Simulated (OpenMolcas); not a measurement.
**HF/ANO-RCC-VDZP (DKH3) run of WCl2O2 (SMILES [O]=[W](=[O])([Cl])[Cl])**

Aim: the vertical ionisation energy of WCl2O2 at HF/ANO-RCC-VDZP (DKH3), from 2 runs. 

The results are computed with OpenMolcas 26.06.

### Step 1. The system as given

The species is WCl2O2 (5 atoms), meant as a singlet with charge 0. SMILES: `[O]=[W](=[O])([Cl])[Cl]`. Geometry: a GFN2-xTB relaxation, a rough one for these elements and not checked as a minimum.

Bond lengths: O1–W2 1.675 Å, W2–O3 1.675 Å, W2–Cl4 2.171 Å, W2–Cl5 2.171 Å. Angles: O1–W2–O3 114.4°, O1–W2–Cl4 108.8°, O1–W2–Cl5 108.8°, O3–W2–Cl4 108.8°, O3–W2–Cl5 108.8°, Cl4–W2–Cl5 107.1°.

### Step 2. A single-point energy at HF/ANO-RCC-VDZP (DKH3)

job.input

```
&GATEWAY
Coord
5
angstrom
O       -0.189450      -0.606220       1.644520
W        0.091750      -0.097970       0.073110
O        1.464820      -0.751900      -0.629940
Cl      -1.629660      -0.610460      -1.146610
Cl       0.262530       2.066540       0.058920
Basis=ANO-RCC-VDZP
Group=NoSym
&SEWARD
Relativistic=R03O02
Expert
&SCF
PrOrbitals=1 1
```

On the command line:

```bash
export MOLCAS_MEM=1860
pymolcas job.input > job.log
```

Output:

```text
--- Start Module: gateway ---

                                              &GATEWAY

                       available to each process: 1.9 GB of memory, 1 thread

++    Symmetry information:
      ---------------------

                    Character Table for C1

                             E
                    a        1  x, y, xy, Rz, z, xz, Ry, yz, Rx, I
--

++    Basis set information:
      ----------------------

      Basis set label: O.ANO-RCC...3S2P1D.

      Electronic valence basis set:
      ------------------
      Associated Effective Charge   8.000000 au
      Associated Actual Charge      8.000000 au
      Nuclear Model: Point charge

      Shell  nPrim  nBasis  Cartesian Spherical Contaminant
         s      14       3        X
         p       9       2        X
         d       4       1                 X

      Basis set label: W.ANO-RCC...7S6P4D2F1G.

      Electronic valence basis set:
      ------------------
      Associated Effective Charge  74.000000 au
      Associated Actual Charge     74.000000 au
      Nuclear Model: Point charge

      Shell  nPrim  nBasis  Cartesian Spherical Contaminant
         s      24       7        X
         p      21       6        X
         d      15       4                 X
         f      11       2                 X
         g       4       1                 X

      Basis set label: O.ANO-RCC...3S2P1D.

      Electronic valence basis set:
      ------------------
      Associated Effective Charge   8.000000 au
      Associated Actual Charge      8.000000 au
      Nuclear Model: Point charge

      Shell  nPrim  nBasis  Cartesian Spherical Contaminant
         s      14       3        X
         p       9       2        X
         d       4       1                 X

      Basis set label: CL.ANO-RCC...4S3P1D.

      Electronic valence basis set:
      ------------------
      Associated Effective Charge  17.000000 au
      Associated Actual Charge     17.000000 au
      Nuclear Model: Point charge

      Shell  nPrim  nBasis  Cartesian Spherical Contaminant
         s      17       4        X
         p      12       3        X
         d       5       1                 X
--

++    Molecular structure info:
      -------------------------

                    ************************************************
                    **** Cartesian Coordinates / bohr, angstrom ****
                    ************************************************

     Center  Label                x              y              z                     x              y              z
        1      O1              -0.358009      -1.145590       3.107692             -0.189450      -0.606220       1.644520
        2      W2               0.173382      -0.185136       0.138158              0.091750      -0.097970       0.073110
        3      O3               2.768109      -1.420885      -1.190414              1.464820      -0.751900      -0.629940
        4      CL4             -3.079611      -1.153602      -2.166779             -1.629660      -0.610460      -1.146610
        5      CL5              0.496110       3.905195       0.111343              0.262530       2.066540       0.058920

                    ***************************************
                    *    InterNuclear Distances / bohr    *
                    ***************************************

               1 O1            2 W2            3 O3            4 CL4           5 CL5
    1 O1       0.000000
    2 W2       3.165909        0.000000
    3 O3       5.321853        3.166194        0.000000
    4 CL4      5.935253        4.102758        5.934691        0.000000
    5 CL5      5.934480        4.103131        5.934954        6.600534        0.000000

                    *******************************************
                    *    InterNuclear Distances / angstrom    *
                    *******************************************

               1 O1            2 W2            3 O3            4 CL4           5 CL5
    1 O1       0.000000
    2 W2       1.675327        0.000000
    3 O3       2.816203        1.675478        0.000000
    4 CL4      3.140801        2.171086        3.140503        0.000000
    5 CL5      3.140392        2.171283        3.140642        3.492852        0.000000
--

            Nuclear Potential Energy           1134.65780934 au

--- Stop Module: gateway /rc=_RC_ALL_IS_WELL_ ---

--- Start Module: seward ---

                                              &SEWARD

                       available to each process: 1.9 GB of memory, 1 thread

[... 1 line left out ...]
 ###    WARNING:  EXPERT option is ON!                                       ###
[... 52 lines left out ...]
      Nuclear repulsion energy = 1134.65780934
[... 40 lines left out ...]
++ Convergence information
                                   SCF        iterations: Energy and convergence statistics
[... 22 lines left out ...]
       Convergence after  15 Iterations
[... 3 lines left out ...]
 *                                             SCF/KS-DFT Program, Final results                                             *
 *                                                       Final Results                                                       *
[... 32 lines left out ...]
          Orbital           21        22        23        24        25        26        27        28        29        30
          Energy          -17.5826  -17.5823  -10.6783  -10.6783  -10.2324  -10.2310  -10.2307  -10.2303  -10.2296   -8.0802
          Occ. No.          2.0000    2.0000    2.0000    2.0000    2.0000    2.0000    2.0000    2.0000    2.0000    2.0000

          Orbital           31        32        33        34        35        36        37        38        39        40
          Energy           -8.0801   -8.0775   -8.0775   -8.0772   -8.0771   -3.6739   -2.2002   -2.1820   -2.1682   -2.0533
          Occ. No.          2.0000    2.0000    2.0000    2.0000    2.0000    2.0000    2.0000    2.0000    2.0000    2.0000

          Orbital           41        42        43        44        45        46        47        48        49        50
          Energy           -2.0525   -2.0521   -2.0520   -2.0515   -2.0509   -2.0507   -1.3150   -1.2857   -1.1601   -1.1512
          Occ. No.          2.0000    2.0000    2.0000    2.0000    2.0000    2.0000    2.0000    2.0000    2.0000    2.0000

          Orbital           51        52        53        54        55        56        57        58        59        60
          Energy           -0.6651   -0.6499   -0.6286   -0.6277   -0.6105   -0.6052   -0.5427   -0.5393   -0.5361   -0.5087
          Occ. No.          2.0000    2.0000    2.0000    2.0000    2.0000    2.0000    2.0000    2.0000    2.0000    2.0000

          Orbital           61        62        63        64        65        66        67        68        69        70
          Energy           -0.5043   -0.4983   -0.0181    0.0402    0.0488    0.0641    0.1029    0.1159    0.2656    0.2658
          Occ. No.          2.0000    2.0000    0.0000    0.0000    0.0000    0.0000    0.0000    0.0000    0.0000    0.0000

          Orbital           71        72        73        74        75        76
          Energy            0.2851    0.3414    0.4082    0.4460    0.4510    0.4611
          Occ. No.          0.0000    0.0000    0.0000    0.0000    0.0000    0.0000

--

++    Molecular charges:
      ------------------

      Mulliken charges per centre and basis function type
      ---------------------------------------------------

                O1      W2      O3      CL4     CL5
      1s       2.0001  2.0000  2.0001  2.0000  2.0000
      2s       1.9398  2.0000  1.9398  1.9994  1.9994
      2px      1.5954  2.0000  1.5625  2.0000  2.0000
[... 67 lines of this table left out ...]
      N-E     -0.6750  1.8210 -0.6750 -0.2355 -0.2355

      Total electronic charge=  124.000000

      Total            charge=   -0.000000
--

++    Static properties:
      ------------------

      LoProp Charges per center

                   O1       W2       O3       CL4      CL5
      Nuclear      8.0000  74.0000   8.0000  17.0000  17.0000
      Electronic  -8.6291 -72.1073  -8.6292 -17.3171 -17.3172

      Total       -0.6291   1.8927  -0.6292  -0.3171  -0.3172
--

++    Natural Bond Order analysis
      ---------------------------
      Based on LoProp computed density
      -------------------------------------------------------------------------------------
      Atom A       Atom B       Bond Order
      -------------------------------------------------------------------------------------
      NBO located      1.000 non-bonded electrons on atom O1
      NBO located      0.953 non-bonded electrons on atom O1
      NBO located      0.944 non-bonded electrons on atom W2
      NBO located      0.976 non-bonded electrons on atom W2
      NBO located      0.991 non-bonded electrons on atom W2
      NBO located      1.005 non-bonded electrons on atom W2
      NBO located      0.995 non-bonded electrons on atom W2
      NBO located      0.997 non-bonded electrons on atom W2
      NBO located      1.001 non-bonded electrons on atom W2
      NBO located      0.999 non-bonded electrons on atom W2
      NBO located      1.000 non-bonded electrons on atom W2
      NBO located      1.000 non-bonded electrons on atom W2
      NBO located      1.000 non-bonded electrons on atom W2
      NBO located      1.000 non-bonded electrons on atom W2
      NBO located      1.000 non-bonded electrons on atom W2
      NBO located      1.000 non-bonded electrons on atom W2
      NBO located      1.000 non-bonded electrons on atom W2
      NBO located      1.000 non-bonded electrons on atom W2
      NBO located      1.000 non-bonded electrons on atom W2
      NBO located      1.000 non-bonded electrons on atom W2
      NBO located      1.000 non-bonded electrons on atom W2
      NBO located      1.000 non-bonded electrons on atom W2
      NBO located      1.000 non-bonded electrons on atom W2
      NBO located      1.000 non-bonded electrons on atom W2
      NBO located      1.000 non-bonded electrons on atom W2
      NBO located      1.000 non-bonded electrons on atom W2
      NBO located      1.000 non-bonded electrons on atom W2
      NBO located      1.000 non-bonded electrons on atom W2
      NBO located      1.000 non-bonded electrons on atom W2
      NBO located      1.000 non-bonded electrons on atom W2
      NBO located      1.000 non-bonded electrons on atom W2
      NBO located      1.000 non-bonded electrons on atom W2
      NBO located      1.000 non-bonded electrons on atom W2
      NBO located      1.000 non-bonded electrons on atom W2
      NBO located      1.000 non-bonded electrons on atom W2
      NBO located      1.000 non-bonded electrons on atom W2
      NBO located      1.000 non-bonded electrons on atom O3
      NBO located      0.952 non-bonded electrons on atom O3
      NBO located      0.965 non-bonded electrons on atom CL4
      NBO located      0.999 non-bonded electrons on atom CL4
      NBO located      1.000 non-bonded electrons on atom CL4
      NBO located      1.000 non-bonded electrons on atom CL4
      NBO located      1.000 non-bonded electrons on atom CL4
      NBO located      1.000 non-bonded electrons on atom CL4
      NBO located      0.937 non-bonded electrons on atom CL5
      NBO located      0.994 non-bonded electrons on atom CL5
      NBO located      0.999 non-bonded electrons on atom CL5
      NBO located      1.000 non-bonded electrons on atom CL5
      NBO located      1.000 non-bonded electrons on atom CL5
      NBO located      1.000 non-bonded electrons on atom CL5
      NBO located      1.000 non-bonded electrons on atom CL5
      The remaining   12.459 electrons are to be considered as diffuse
--

++    Molecular properties:
      ---------------------

      Charge (e):
                      =   -0.0000
      Dipole Moment (debye):
      Origin of the operator (angstrom)=   -0.0368    0.0391   -0.0292
                   X= -1.5775E+00               Y=  1.6764E+00               Z= -1.2532E+00           Total=  2.6209E+00
      Quadrupole Moment (debye*angstrom):
      Origin of the operator (angstrom)=   -0.0368    0.0391   -0.0292
                  XX= -6.8653E+01              XY=  2.2120E+00              XZ=  2.8081E+00              YY= -6.5826E+01
                  YZ=  1.1673E+00              ZZ= -7.0739E+01
      In traceless form (debye*angstrom)
                  XX= -3.7099E-01              XY=  3.3181E+00              XZ=  4.2121E+00              YY=  3.8706E+00
                  YZ=  1.7509E+00              ZZ= -3.4996E+00
--

--- Stop Module: scf /rc=_RC_ALL_IS_WELL_ ---
--- Module scf spent 16 seconds ---

.##################.
.# Happy landing! #.
.##################.

    Timing: Wall=97.55 User=91.86 System=5.68
```

Run time: 98 s. Hardware: 1 thread of Arm Neoverse V1, shared host; peak memory 0.96 GiB.

(Part 1 of 2 ends here.)
